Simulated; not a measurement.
# MgBr: a trial structure relaxed

Where does MgBr go from the start given, hexagonal BN type (P6_3/mmc, No. 194)?

Computed with an electronic-structure code (DFT PBE, scalar-relativistic, plane waves, PAW, unless a step's input says otherwise).

## 1. The system as given

It takes space group P6_3/mmc (No. 194, hexagonal). Conventional cell: a = 3.827 Å, b = 3.827 Å, c = 10.182 Å, α = 90.00°, β = 90.00°, γ = 120.00°. Around Mg (site symmetry -6m2) lie 3 Br at 2.21 Å. Br (site symmetry -6m2) is surrounded by 3 Mg at 2.21 Å.

Coordinates:

```xyz
4
Lattice="3.8274 0.0000 0.0000 -1.9137 3.3147 0.0000 0.0000 0.0000 10.1819" Properties=species:S:1:pos:R:3 pbc="T T T"
Mg    0.0000    2.2098    2.5455
Mg    1.9137    1.1049    7.6364
Br    0.0000    2.2098    7.6364
Br    1.9137    1.1049    2.5455
```

## 2. A first look at the start

Input file input.yaml:

```yaml
crystal:
  lattice:
    - [3.8274429415, 0.0, 0.0]
    - [-1.9137214708, 3.3146628189, 0.0]
    - [0.0, 0.0, 10.1818879344]
  atoms:
    - { symbol: Mg, position: [0.3333333333, 0.6666666667, 0.25] }
    - { symbol: Mg, position: [0.6666666667, 0.3333333333, 0.75] }
    - { symbol: Br, position: [0.3333333333, 0.6666666667, 0.75] }
    - { symbol: Br, position: [0.6666666667, 0.3333333333, 0.25] }
basis:
  ecutwfc: 420
kpoints:
  mp_grid: { grid: [6, 6, 2] }
hamiltonian:
  xc: pbe
scf:
  occupations: { method: gaussian, width: 0.1 }
  lower_state_search: "off"
output:
  forces: true
  stress: true
  eigenvalues: true
```

The run is started by

```
$ dft run input.yaml --threads 1 --pin off --max-ram 2560MiB --backend cpu --events-out ev --progress --plain --runs-dir out
```

The program printed (excerpt; [...] marks lines left out):

```text
[...]
SCF converged after 7 iterations
Free energy (F): -9410.801939 eV
[...]
E sigma→0 (E₀):  -9410.796038 eV
Entropy (-TS):   -0.011802 eV (-2.951 meV/atom)
Fermi energy:    5.668547 eV
[...]
--- Forces (eV/Å), atoms counted from 1 ---
  atom   1  Mg     0.00000000     0.00000000    -0.00000000
  atom   2  Mg    -0.00000000    -0.00000000     0.00000000
  atom   3  Br     0.00000000     0.00000000    -0.00000000
  atom   4  Br    -0.00000000    -0.00000000     0.00000000
[...]
--- Stress (GPa, compression-positive) ---
       32.345588       0.000000       0.000000
       -0.000000      32.345588      -0.000000
        0.000000      -0.000000      -1.375234
  P = ⅓ Tr σ = 21.1053 GPa (211.053 kbar)
--- Band table (eV; the first three rows and the last of 14) ---
  k-point 0: bands = ["-73.2185", "-73.2185", "-40.0023", "-40.0023", "-40.0023", "-40.0023", "-39.9408", "-39.9408", "-14.4870", "-14.4787", "-2.2130", "-1.8851", "-1.8686", "-1.8686", "-1.8641", "-1.8641", "3.4912", "4.8023", "6.4832", "7.2123", "8.4618"]
[...]
```

It took 3.8 s on 1 thread of Arm Neoverse N1, shared host; peak memory 0.34 GiB.

The probe gives pressure 21.1 GPa, largest force 0.00 eV/Å, gap on this mesh none (metal). With stress or forces this large, a rough relaxation on a coarse mesh goes ahead of the careful one.

## 3. A loose first relaxation

Changes to input.yaml since step 2:

```diff
@@ -23 +23,6 @@
   eigenvalues: true
+relax:
+  adjacent_minimum: "off"
+  f_tol: 0.04
+  max_steps: 70
+  cell: { stress_tol: 0.4 }
```

The run is started by

```
$ dft run input.yaml --threads 1 --pin off --max-ram 2560MiB --backend cpu --events-out ev --progress --plain --runs-dir out
```

The program printed:

```text
Warning: RAYON_NUM_THREADS=1 ignored (pool sized by the plan → 1); use --threads N
Engine: dft, aarch64-unknown-linux-gnu
Pseudopotentials: kind: paw
Pseudopotential: Mg, paw, valence charge 10, recommended cutoff 420 eV (normal), Mg.paw
Pseudopotential: Br, paw, valence charge 7, recommended cutoff 420 eV (normal), Br.paw
Functional definition: PBE
  parameter kappa = 0.804
  parameter beta = 0.06672455060314922
  exchange = pbe_x(kappa = kappa, mu = beta*pi^2/3)
  correlation = pbe_c(beta = beta)
Crystal: 4 atoms, lattice volume = 129.174 Å³
Basis set: ecut = 420 eV, 2507 PW (Γ), exchange–correlation on 54×54×144 points (8 copies of the dense FFT grid, shifted against one another)
Bands: 21, of which v1, the nominal top of the filled ones, is band 17 counted from 1 (16 counted from 0)
Symmetry: 24 space group operations
Space group: P63/mmc (ITA 194), of the structure as read, at distance tolerance 5.1e-5 Å
k-points: 14 of 72
Non-local potential: Mg, projectors of the file, l = 0: 3, l = 1: 2, l = 2: 1
Non-local potential: Br, projectors of the file, l = 0: 2, l = 1: 2, l = 2: 2
PAW form: soft (Blöchl's): semilocal exchange-correlation on the pseudo side does not see the compensation charge
PAW one-centre angular grid: Mg, 110 points (default); XC on 64 Gauss nodes
PAW one-centre angular grid: Br, 110 points (default); XC on 64 Gauss nodes
Initial density: superposition of atomic densities (neutral atoms: chi_scale 0, normalization atom), corrected by the library's trained network
Initial wavefunctions: pseudopotential atomic-orbital guess
Functional: x = pbe(κ = 0.804, μ = 0.2195149727645171), c = pbe(β = 0.06672455060314922)
SCF iter   1: F=—  HF=-9410.795062 eV  |F-HF|=—  |Δ(HF+E_count)|=         —  Δρ=5.32e-3  dr2=1.72e-1  ethr=1.77e-3  ⟨swp⟩=6.9  Hψ=1600  notcnv=0
preconditioner: auto → LDOS  [insulator: Δε(μ)=0.110 eV  Ē_g=8.106 eV  σ=0.100 eV  W_gap=0.51  n_scr=24 (ndim 8)  ℏωp=12.2 eV  f_vac=0.192  D(μ)=2.12/eV (n_scr^D=4)  ε∞_Penn≈3.3  β→1.0]
SCF iter   2: F=—  HF=-9410.793673 eV  |F-HF|=—  |Δ(HF+E_count)|=   1.39e-3  Δρ=2.20e-3  dr2=1.74e-2  ethr=5.06e-4  ⟨swp⟩=2.0  Hψ=471  notcnv=0  defer=2
SCF iter   3: F=—  HF=-9410.801247 eV  |F-HF|=—  |Δ(HF+E_count)|=   7.57e-3  Δρ=8.01e-4  dr2=2.06e-3  ethr=5.13e-5  ⟨swp⟩=2.1  Hψ=400  notcnv=0  defer=2
SCF iter   4: F=—  HF=-9410.801878 eV  |F-HF|=—  |Δ(HF+E_count)|=   6.32e-4  Δρ=2.69e-4  dr2=7.58e-5  ethr=6.07e-6  ⟨swp⟩=2.1  Hψ=516  notcnv=0  defer=2
SCF iter   5: F=—  HF=-9410.801938 eV  |F-HF|=—  |Δ(HF+E_count)|=   5.96e-5  Δρ=8.00e-5  dr2=7.98e-6  ethr=2.23e-7  ⟨swp⟩=2.0  Hψ=529  notcnv=0  defer=2
SCF iter   6: F=—  HF=-9410.801939 eV  |F-HF|=—  |Δ(HF+E_count)|=   7.19e-7  Δρ=1.69e-5  dr2=5.97e-7  ethr=2.35e-8  ⟨swp⟩=2.0  Hψ=538  notcnv=0  defer=2
SCF iter   7: F=-9410.801939 eV  HF=-9410.801939 eV  |F-HF|=7.95e-9  |Δ(HF+E_count)|=   5.50e-7  Δρ=3.96e-6  dr2=5.45e-8  ethr=2.94e-10  ⟨swp⟩=8.6  Hψ=1585  notcnv=0
SCF 1 converged in 7 iterations: F = -9410.801939 eV  dr2 = 5.45e-8
relax step   1: F+E_penalty+E_count = -9410.80193930 eV  Δ(F+E_penalty+E_count) = +0.000e0 eV  max|allowed force component| = 9.483e-17 eV/Å  Δτ_max = 0.0000 Å  P = +21.105 GPa  Ω = 129.174 Å³  (7 SCF iters, dr2 threshold 1.00e-7 eV, accepted)
Crystal: 4 atoms, lattice volume = 141.520 Å³
Basis set: ecut = 420 eV, 2781 PW (Γ), exchange–correlation on 54×54×144 points (8 copies of the dense FFT grid, shifted against one another)
Initial density: handed on by an earlier stage of this run
Initial wavefunctions: those handed on with the density
iter 1 solved again at ethr=6.61e-5 eV; its pass at ethr=3.10e-3 eV (dr2=2.25e-2 eV) is discarded
SCF iter   1: F=—  HF=-9412.897350 eV  |F-HF|=—  |Δ(HF+E_count)|=         —  Δρ=3.78e-3  dr2=2.33e-2  ethr=6.61e-5  ⟨swp⟩=1.9  Hψ=1937  notcnv=0
preconditioner: auto → Resta (q_TF=auto, 2.151 Å⁻¹)  ε∞=3.3  [insulator: Δε(μ)=0.105 eV  Ē_g=7.749 eV  σ=0.100 eV  W_gap=0.52  n_scr=24 (ndim 8)  ℏωp=11.7 eV  f_vac=0.000  D(μ)=1.68/eV (n_scr^D=4)  ε∞_Penn≈3.3]
SCF iter   2: F=—  HF=-9412.894233 eV  |F-HF|=—  |Δ(HF+E_count)|=   3.12e-3  Δρ=2.23e-3  dr2=1.06e-2  ethr=6.61e-5  ⟨swp⟩=1.1  Hψ=308  notcnv=0
preconditioner: auto → Kerker (q_TF=auto, 2.151 Å⁻¹)  [metal: Δε(μ)=0.096 eV  Ē_g=7.748 eV  σ=0.100 eV  W_gap=0.48  n_scr=24 (ndim 8)  ℏωp=11.7 eV  f_vac=0.003  D(μ)=1.73/eV (n_scr^D=4)]
SCF iter   3: F=—  HF=-9412.895027 eV  |F-HF|=—  |Δ(HF+E_count)|=   7.93e-4  Δρ=5.87e-4  dr2=2.07e-3  ethr=3.12e-5  ⟨swp⟩=1.7  Hψ=311  notcnv=0
SCF iter   4: F=—  HF=-9412.895295 eV  |F-HF|=—  |Δ(HF+E_count)|=   2.68e-4  Δρ=2.75e-4  dr2=4.41e-4  ethr=6.09e-6  ⟨swp⟩=2.2  Hψ=357  notcnv=0
SCF iter   5: F=—  HF=-9412.895259 eV  |F-HF|=—  |Δ(HF+E_count)|=   3.59e-5  Δρ=7.10e-5  dr2=1.04e-5  ethr=1.30e-6  ⟨swp⟩=2.1  Hψ=404  notcnv=0
SCF iter   6: F=—  HF=-9412.895349 eV  |F-HF|=—  |Δ(HF+E_count)|=   9.04e-5  Δρ=1.81e-5  dr2=7.84e-7  ethr=3.06e-8  ⟨swp⟩=2.0  Hψ=407  notcnv=0
SCF iter   7: F=-9412.895350 eV  HF=-9412.895350 eV  |F-HF|=6.77e-8  |Δ(HF+E_count)|=   4.34e-7  Δρ=6.20e-6  dr2=1.08e-7  ethr=1.18e-9  ⟨swp⟩=6.9  Hψ=1357  notcnv=0
SCF 2 converged in 7 iterations: F = -9412.895350 eV  dr2 = 1.08e-7
relax step   2: F+E_penalty+E_count = -9412.89534978 eV  Δ(F+E_penalty+E_count) = -2.093e0 eV  max|allowed force component| = 1.897e-16 eV/Å  Δτ_max = 0.0000 Å  P = +13.321 GPa  Ω = 141.520 Å³  energy of the carried Pulay correction = -9.315e-4 eV  (7 SCF iters, dr2 threshold 4.00e-7 eV, accepted)
Crystal: 4 atoms, lattice volume = 154.734 Å³
Basis set: ecut = 420 eV, 2955 PW (Γ), exchange–correlation on 54×54×144 points (8 copies of the dense FFT grid, shifted against one another)
iter 1 solved again at ethr=3.79e-5 eV; its pass at ethr=3.10e-3 eV (dr2=1.29e-2 eV) is discarded
SCF iter   1: F=—  HF=-9414.228733 eV  |F-HF|=—  |Δ(HF+E_count)|=         —  Δρ=2.97e-3  dr2=1.43e-2  ethr=3.79e-5  ⟨swp⟩=3.2  Hψ=2075  notcnv=0
preconditioner: auto → LDOS  [insulator: Δε(μ)=0.202 eV  Ē_g=7.331 eV  σ=0.100 eV  W_gap=0.83  n_scr=24 (ndim 8)  ℏωp=11.2 eV  f_vac=0.056  D(μ)=0.99/eV (n_scr^D=2)  ε∞_Penn≈3.3  β→1.0]
SCF iter   2: F=—  HF=-9414.227856 eV  |F-HF|=—  |Δ(HF+E_count)|=   8.77e-4  Δρ=1.12e-3  dr2=2.88e-3  ethr=3.79e-5  ⟨swp⟩=2.0  Hψ=579  notcnv=0
SCF iter   3: F=—  HF=-9414.226904 eV  |F-HF|=—  |Δ(HF+E_count)|=   9.52e-4  Δρ=3.02e-4  dr2=2.30e-4  ethr=8.48e-6  ⟨swp⟩=2.0  Hψ=527  notcnv=0
SCF iter   4: F=—  HF=-9414.227043 eV  |F-HF|=—  |Δ(HF+E_count)|=   1.39e-4  Δρ=1.35e-4  dr2=2.30e-5  ethr=6.76e-7  ⟨swp⟩=2.0  Hψ=535  notcnv=0
SCF iter   5: F=—  HF=-9414.227040 eV  |F-HF|=—  |Δ(HF+E_count)|=   3.35e-6  Δρ=1.13e-5  dr2=4.51e-7  ethr=6.76e-8  ⟨swp⟩=2.0  Hψ=527  notcnv=0
SCF iter   6: F=-9414.227040 eV  HF=-9414.227040 eV  |F-HF|=5.72e-9  |Δ(HF+E_count)|=   3.34e-7  Δρ=1.63e-6  dr2=3.98e-9  ethr=1.18e-9  ⟨swp⟩=7.1  Hψ=1446  notcnv=0
SCF 3 converged in 6 iterations: F = -9414.227040 eV  dr2 = 3.98e-9
relax step   3: F+E_penalty+E_count = -9414.22704030 eV  Δ(F+E_penalty+E_count) = -1.332e0 eV  max|allowed force component| = 3.793e-16 eV/Å  Δτ_max = 0.0000 Å  P = +7.800 GPa  Ω = 154.734 Å³  energy of the carried Pulay correction = -1.840e-3 eV  (6 SCF iters, dr2 threshold 4.00e-7 eV, accepted)
[... from here on, the SCF cycles and remarks between the steps are left out ...]
relax step   4: F+E_penalty+E_count = -9415.03443299 eV  Δ(F+E_penalty+E_count) = -8.074e-1 eV  max|allowed force component| = 1.367e-16 eV/Å  Δτ_max = 0.0000 Å  P = +4.034 GPa  Ω = 167.432 Å³  energy of the carried Pulay correction = -2.655e-3 eV  (6 SCF iters, dr2 threshold 4.00e-7 eV, accepted)
relax step   5: F+E_penalty+E_count = -9415.42193859 eV  Δ(F+E_penalty+E_count) = -3.875e-1 eV  max|allowed force component| = 2.128e-16 eV/Å  Δτ_max = 0.0000 Å  P = +1.438 GPa  Ω = 179.116 Å³  energy of the carried Pulay correction = -3.360e-3 eV  (6 SCF iters, dr2 threshold 4.00e-7 eV, accepted)
relax step   6: F+E_penalty+E_count = -9415.51719618 eV  Δ(F+E_penalty+E_count) = -9.526e-2 eV  max|allowed force component| = 2.290e-16 eV/Å  Δτ_max = 0.0000 Å  P = +0.119 GPa  Ω = 182.877 Å³  energy of the carried Pulay correction = -3.616e-3 eV  (5 SCF iters, dr2 threshold 4.00e-7 eV, accepted)
relax step   7: F+E_penalty+E_count = -9415.54044468 eV  Δ(F+E_penalty+E_count) = -2.325e-2 eV  max|allowed force component| = 9.021e-17 eV/Å  Δτ_max = 0.0000 Å  P = +0.023 GPa  Ω = 175.596 Å³  energy of the carried Pulay correction = -3.269e-3 eV  (5 SCF iters, dr2 threshold 4.00e-7 eV, accepted)
relax step   8: F+E_penalty+E_count = -9415.56305184 eV  Δ(F+E_penalty+E_count) = -2.261e-2 eV  max|allowed force component| = 2.822e-16 eV/Å  Δτ_max = 0.0000 Å  P = -0.021 GPa  Ω = 167.127 Å³  energy of the carried Pulay correction = -2.839e-3 eV  (7 SCF iters, accepted)
relax step   9: F+E_penalty+E_count = -9415.57823067 eV  Δ(F+E_penalty+E_count) = -1.518e-2 eV  max|allowed force component| = 3.331e-16 eV/Å  Δτ_max = 0.0000 Å  P = +0.049 GPa  Ω = 158.478 Å³  energy of the carried Pulay correction = -2.369e-3 eV  (7 SCF iters, accepted)
relax step  10: F+E_penalty+E_count = -9415.58183787 eV  Δ(F+E_penalty+E_count) = -3.607e-3 eV  max|allowed force component| = 2.752e-16 eV/Å  Δτ_max = 0.0000 Å  P = +0.152 GPa  Ω = 150.496 Å³  energy of the carried Pulay correction = -1.909e-3 eV  (8 SCF iters, accepted)
relax step  11: F+E_penalty+E_count = -9415.67418440 eV  Δ(F+E_penalty+E_count) = -9.235e-2 eV  max|allowed force component| = 2.544e-16 eV/Å  Δτ_max = 0.0000 Å  P = +0.964 GPa  Ω = 150.496 Å³  stress off target by 1.38e0 GPa  SCF on the basis re-selected at this cell (its energy is not comparable with the rows above)  (6 SCF iters)
relax step  12: F+E_penalty+E_count = -9415.71309614 eV  Δ(F+E_penalty+E_count) = -3.891e-2 eV  max|allowed force component| = 2.220e-16 eV/Å  Δτ_max = 0.0000 Å  P = -0.155 GPa  Ω = 155.092 Å³  energy of the carried Pulay correction = -2.397e-4 eV  (6 SCF iters, dr2 threshold 4.00e-7 eV, accepted)
Basis set: ecut = 420 eV, 3007 PW (Γ), exchange–correlation on 72×72×100 points (8 copies of the dense FFT grid, shifted against one another)
iter 1 solved again at ethr=7.49e-8 eV; its pass at ethr=3.10e-3 eV (dr2=2.55e-5 eV) is discarded
SCF iter   1: F=—  HF=-9415.713203 eV  |F-HF|=—  |Δ(HF+E_count)|=         —  Δρ=4.14e-5  dr2=1.90e-7  ethr=7.49e-8  ⟨swp⟩=4.1  Hψ=2431  notcnv=0
preconditioner: auto → LDOS  [metal: Δε(μ)=0.091 eV  Ē_g=6.277 eV  σ=0.100 eV  W_gap=0.46  n_scr=22 (ndim 8)  ℏωp=11.2 eV  f_vac=0.099  D(μ)=5.18/eV (n_scr^D=34)  β→1.0]
SCF iter   2: F=—  HF=-9415.713268 eV  |F-HF|=—  |Δ(HF+E_count)|=   6.49e-5  Δρ=3.66e-6  dr2=4.92e-8  ethr=5.59e-10  ⟨swp⟩=2.4  Hψ=569  notcnv=0
SCF iter   3: F=—  HF=-9415.713268 eV  |F-HF|=—  |Δ(HF+E_count)|=   2.53e-8  Δρ=1.98e-6  dr2=1.84e-8  ethr=1.45e-10  ⟨swp⟩=2.0  Hψ=375  notcnv=0
SCF iter   4: F=-9415.713268 eV  HF=-9415.713268 eV  |F-HF|=3.93e-10  |Δ(HF+E_count)|=   6.90e-9  Δρ=7.29e-7  dr2=1.39e-9  ethr=7.53e-12  ⟨swp⟩=5.0  Hψ=1404  notcnv=0
SCF 13 converged in 4 iterations: F = -9415.713268 eV  dr2 = 1.39e-9
relax step  13: F+E_penalty+E_count = -9415.71326812 eV  Δ(F+E_penalty+E_count) = -1.720e-4 eV  max|allowed force component| = 1.781e-16 eV/Å  Δτ_max = 0.0000 Å  P = -0.157 GPa  Ω = 155.092 Å³  stress off target by 3.28e-1 GPa  SCF on the basis re-selected at this cell (its energy is not comparable with the rows above)  (4 SCF iters)
basis re-selected at this cell: Δ(F+E_penalty+E_count) = -1.720e-4 eV, ΔP = -0.003 GPa vs the last step (what re-selecting the basis moved, of the pressure what is left beyond the Pulay correction that the steps carried, after the strain that the cell walked since its last selection, with what the two solves' SCF thresholds leave and, on support functions, any second-order correction that the steps lacked; it is no measure of the basis error at this ecutwfc). The dense FFT grid was sized anew with the basis: this SCF ran on 36×36×50 points, the steps before it on 32×32×54, so part of this shift can come from that change (see relax.cell in the input reference). This SCF's stress stands 3.28e-1 GPa from its target on what of the cell is left free (relax.cell.stress_tol is 4.00e-1 GPa) and its largest allowed force component is 1.78e-16 eV/Å (relax.f_tol is 4.00e-2 eV/Å): within both
SCF converged after 4 iterations
Free energy (F): -9415.713268 eV
Harris-Foulkes:  -9415.713268 eV  (|F-HF|=3.93e-10)
Internal energy: -9415.687376 eV  (E = F + TS)
E sigma→0 (E₀):  -9415.700322 eV
Entropy (-TS):   -0.025892 eV (-6.473 meV/atom)
Fermi energy:    3.502145 eV
--- Per-component energies (eV) ---
  E_band       = -857.578112
  E_kinetic    = 412.395966
  E_local      = -4375.304356  (includes V_loc(G=0)·N_el)
  E_nonlocal   = 334.941183
  E_hartree    = 1565.856043
  E_xc         = -582.232830
  E_vxc        = -275.730456  (∫ρ·V_xc dr)
  E_paw        = -5081.414019  (= ΣΔE_a)
  E_vpaw       = -85.592556  (= ΣTr[D̂ρ^β])
  E_aug_tail   = -0.000002  (compensation charges beyond the density's cutoff)
  E_ewald      = -1689.929363
  E_smearing   = -0.025892  (= −TS)
  E_closure    = -0.000000  (closes the sum)
  Σ components = -9415.713268   (vs F -9415.713268, Δ=0.00e0)
--- Forces (eV/Å), atoms counted from 1 ---
  atom   1  Mg     0.00000000    -0.00000000    -0.00000000
  atom   2  Mg    -0.00000000     0.00000000     0.00000000
  atom   3  Br     0.00000000     0.00000000    -0.00000000
  atom   4  Br    -0.00000000     0.00000000     0.00000000
  max |Σ_I F_I| component: 2.78e-17 eV/Å
--- Stress (GPa, compression-positive) ---
       -0.072152       0.000000      -0.000000
        0.000000      -0.072152      -0.000000
       -0.000000      -0.000000      -0.328020
  P = ⅓ Tr σ = -0.1574 GPa (-1.574 kbar)
--- Band table (eV; the first three rows and the last of 14) ---
  k-point 0: bands = ["-74.3043", "-74.3043", "-41.0851", "-41.0850", "-41.0526", "-41.0526", "-41.0525", "-41.0525", "-13.3027", "-13.1976", "-1.9868", "-1.5763", "-1.5763", "-1.3806", "-1.3806", "-0.6783", "1.2189", "2.4444", "6.2671", "6.3183", "6.3183"]
  k-point 1: bands = ["-74.3043", "-74.3043", "-41.0850", "-41.0850", "-41.0525", "-41.0525", "-41.0525", "-41.0525", "-13.2506", "-13.2506", "-1.5116", "-1.5116", "-1.4801", "-1.4801", "-1.4801", "-1.4801", "2.2699", "2.2699", "5.8966", "5.8966", "6.4302"]
  k-point 2: bands = ["-74.3043", "-74.3043", "-41.0851", "-41.0850", "-41.0526", "-41.0526", "-41.0525", "-41.0525", "-13.2835", "-13.1906", "-1.8911", "-1.8727", "-1.7325", "-1.6448", "-1.4088", "-0.7286", "1.8123", "2.9232", "5.8084", "6.1233", "6.4437"]
  k-point 13: bands = ["-74.3043", "-74.3043", "-41.0850", "-41.0850", "-41.0526", "-41.0526", "-41.0526", "-41.0526", "-13.1900", "-13.1900", "-2.4910", "-2.4910", "-1.9933", "-1.9933", "-1.0102", "-1.0102", "4.6261", "4.6261", "4.8390", "4.8390", "5.9848"]
--- Relaxed structure (11 steps of the walk, 11 accepted, 2 SCFs on fresh bases) ---
  F+E_penalty+E_count = -9415.71326812 eV   max|allowed force component| = 1.781e-16 eV/Å   (the final SCF, on the basis selected at the relaxed cell)
  cell:  # Å, volume = 155.0918 Å³
    - [4.919382379922645, 3.710314768171568e-11, -6.454365816620365e-30]
    - [-2.459691189993455, 4.26031011192401, -7.41032965033831e-19]
    - [-7.758420765474376e-34, -2.2762842008275514e-18, 7.400092873105293]
  atoms:
    - { symbol: Mg, position: [0.3333333333333333, 0.6666666666666666, 0.24999999999999997] }
    - { symbol: Mg, position: [0.6666666666666665, 0.3333333333333333, 0.7499999999999999] }
    - { symbol: Br, position: [0.3333333333333333, 0.6666666666666666, 0.7499999999999999] }
    - { symbol: Br, position: [0.6666666666666665, 0.3333333333333333, 0.24999999999999997] }
```

It took 57 s on 1 thread of Arm Neoverse N1, shared host; peak memory 0.37 GiB.

Relaxation path:

| step | energy from step 1 (eV/cell) | largest force component (eV/Å) | pressure (GPa) | volume (Å³) |
| --- | --- | --- | --- | --- |
| 1 | 0.0000 | 0.0000 | 21.11 | 129.17 |
| 2 | -2.0934 | 0.0000 | 13.32 | 141.52 |
| 3 | -3.4251 | 0.0000 | 7.80 | 154.73 |
| 4 | -4.2325 | 0.0000 | 4.03 | 167.43 |
| 5 | -4.6200 | 0.0000 | 1.44 | 179.12 |
| 6 | -4.7153 | 0.0000 | 0.12 | 182.88 |
| 7 | -4.7385 | 0.0000 | 0.02 | 175.60 |
| 8 | -4.7611 | 0.0000 | -0.02 | 167.13 |
| 9 | -4.7763 | 0.0000 | 0.05 | 158.48 |
| 10 | -4.7799 | 0.0000 | 0.15 | 150.50 |
| 11 | -4.8722 | 0.0000 | 0.96 | 150.50 |
| 12 | -4.9112 | 0.0000 | -0.15 | 155.09 |
| 13 | -4.9113 | 0.0000 | -0.16 | 155.09 |

Step 1 is the start. Steps 11, 13 each repeat the geometry before them on a plane-wave basis chosen anew, so the energy can jump there without any move.

|  | before | after | change |
| --- | --- | --- | --- |
| a (Å) | 3.827 | 4.919 | +28.5 % |
| b (Å) | 3.827 | 4.919 | +28.5 % |
| c (Å) | 10.182 | 7.400 | -27.3 % |
| volume (Å³/atom) | 32.29 | 38.77 | +20.1 % |
| shortest distance (Å) | 2.210 | 2.840 | +28.5 % |
| space group (0.01 Å) | P6_3/mmc | P6_3/mmc | same |

Forces and stress were held to the start's 24 operations: a distortion of lower symmetry was not tested.

[end of part 1 of 3]
